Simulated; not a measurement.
# AsH4NS: ladder of basis sets from a Python script

How does the energy of AsH4NS converge with the basis? A script is to give a ladder of basis sets; the system is AsH4NS.

Computed with an electronic-structure code, driven from Python. The levels of theory stand in the script.

### Step 1. Starting point

Bond lengths: N1–As2 1.860 Å, As2–S3 2.245 Å, N1–H4 0.996 Å, N1–H5 1.097 Å, As2–H6 1.581 Å, S3–H7 1.452 Å. Angles: N1–As2–S3 89.9°, N1–As2–H6 92.2°, S3–As2–H6 92.9°, As2–N1–H4 109.3°, As2–N1–H5 107.2°, H4–N1–H5 104.9°, As2–S3–H7 92.8°.

The script holds or builds the structure itself.

### Step 2. Script

basis_ash4ns.py reads:

```python
"""How the energy of AsH4NS converges with the basis."""

import dft as az

geometry_ang = [
    ("N", (-0.8539, 0.4784, -0.8466)),
    ("As", (-0.2626, -0.0878, 0.8238)),
    ("S", (1.3775, -1.2647, -0.159)),
    ("H", (-1.3838, -0.2493, -1.2729)),
    ("H", (-1.5733, 1.2899, -0.6785)),
    ("H", (0.6516, 1.1896, 1.001)),
    ("H", (2.1057, -1.4242, 1.0865)),
]
ash4ns = az.Crystal.molecule()
for symbol, xyz in geometry_ang:
    ash4ns = ash4ns.atom(symbol, xyz)

setup = ash4ns.calculation().functional("PBE0", dispersion="d4")

energies = {}
for basis in ["def2-SVP", "def2-SVPD", "def2-TZVP", "def2-TZVPP"]:
    report = setup.basis(gaussian=basis).run(threads=1, backend="cpu").report
    size = report["n_frozen"] + report["n_occupied"][0] + report["n_virtual"][0]
    energies[basis] = (report["reference_energy_ev"] / 27.211386246, report["free_energy_ev"] / 27.211386246)
    print(f"{basis:14s} {size:4d} orbitals  reference {energies[basis][0]:14.6f} Ha  total {energies[basis][1]:14.6f} Ha")

last = energies["def2-TZVPP"][1]
for basis, (_, total) in energies.items():
    print(f"{basis:14s} lies {27.211386 * (total - last):9.4f} eV above def2-TZVPP")
```

### Step 3. The calls as engine input

The engine receives this input (first run):

```yaml
crystal:
  periodic: [false, false, false]
  atoms:
    - { symbol: "N", position_ang: [-0.8539, 0.4784, -0.8466] }
    - { symbol: As, position_ang: [-0.2626, -0.0878, 0.8238] }
    - { symbol: S, position_ang: [1.3775, -1.2647, -0.159] }
    - { symbol: H, position_ang: [-1.3838, -0.2493, -1.2729] }
    - { symbol: H, position_ang: [-1.5733, 1.2899, -0.6785] }
    - { symbol: H, position_ang: [0.6516, 1.1896, 1.001] }
    - { symbol: H, position_ang: [2.1057, -1.4242, 1.0865] }
basis:
  gaussian:
    orbitals: def2-SVP
hamiltonian:
  xc: pbe0
  dispersion: d4
```

### Step 4. Launch

The run is started by

```
python basis_ash4ns.py
```

The log of the run:

```text
def2-SVP         84 orbitals  reference   -2690.293560 Ha  total   -2690.298206 Ha
def2-SVPD       117 orbitals  reference   -2690.312483 Ha  total   -2690.317130 Ha
def2-TZVP       140 orbitals  reference   -2690.780898 Ha  total   -2690.785545 Ha
def2-TZVPP      177 orbitals  reference   -2690.783517 Ha  total   -2690.788163 Ha
def2-SVP       lies   13.3324 eV above def2-TZVPP
def2-SVPD      lies   12.8175 eV above def2-TZVPP
def2-TZVP      lies    0.0713 eV above def2-TZVPP
def2-TZVPP     lies    0.0000 eV above def2-TZVPP
```

Wall time 15 s (1 thread of Arm Neoverse V2, shared host); peak memory 0.45 GiB.

### Step 5. What changed from run to run

The engine's inputs for the other runs:

Run 2, against run 1:

```diff
@@ -13 +13 @@
-    orbitals: def2-SVP
+    orbitals: def2-SVPD
```

Run 3, against run 1:

```diff
@@ -13 +13 @@
-    orbitals: def2-SVP
+    orbitals: def2-TZVP
```

Run 4, against run 1:

```diff
@@ -13 +13 @@
-    orbitals: def2-SVP
+    orbitals: def2-TZVPP
```

### Step 6. The engine's runs

From the records of these 4 runs:

| run | basis | energy (eV) | SCF cycles | CPU time (s) |
| --- | --- | --- | --- | --- |
| 1 | def2-SVP | -73206.7436 | 17 | 2.2 |
| 2 | def2-SVPD | -73207.2585 | 17 | 3.7 |
| 3 | def2-TZVP | -73220.0048 | 16 | 3.7 |
| 4 | def2-TZVPP | -73220.0760 | 16 | 5.1 |

### Step 7. Summary of results

| quantity | value |
| --- | --- |
| runs compared | 4 |
| change of the total from set to set | -0.515, -12.746, -0.071 eV |

What this shows: Against def2-SVP: def2-SVPD -18.9 mHa, def2-TZVP -487.3 mHa and def2-TZVPP -490.0 mHa. The last step alone is -2.62 mHa (these two sets differ little on atoms other than hydrogen). From the first set to the last the time grows from 2.2 to 5.1 s. The drop along the ladder measures the basis error, and is no property of the molecule. The geometry is a force-field or estimated start, not a minimum of this method, and the last set is no limit. Much of the fall in a total is atomic energy, which cancels in bond and reaction energies. Total less reference energy is the dispersion correction.
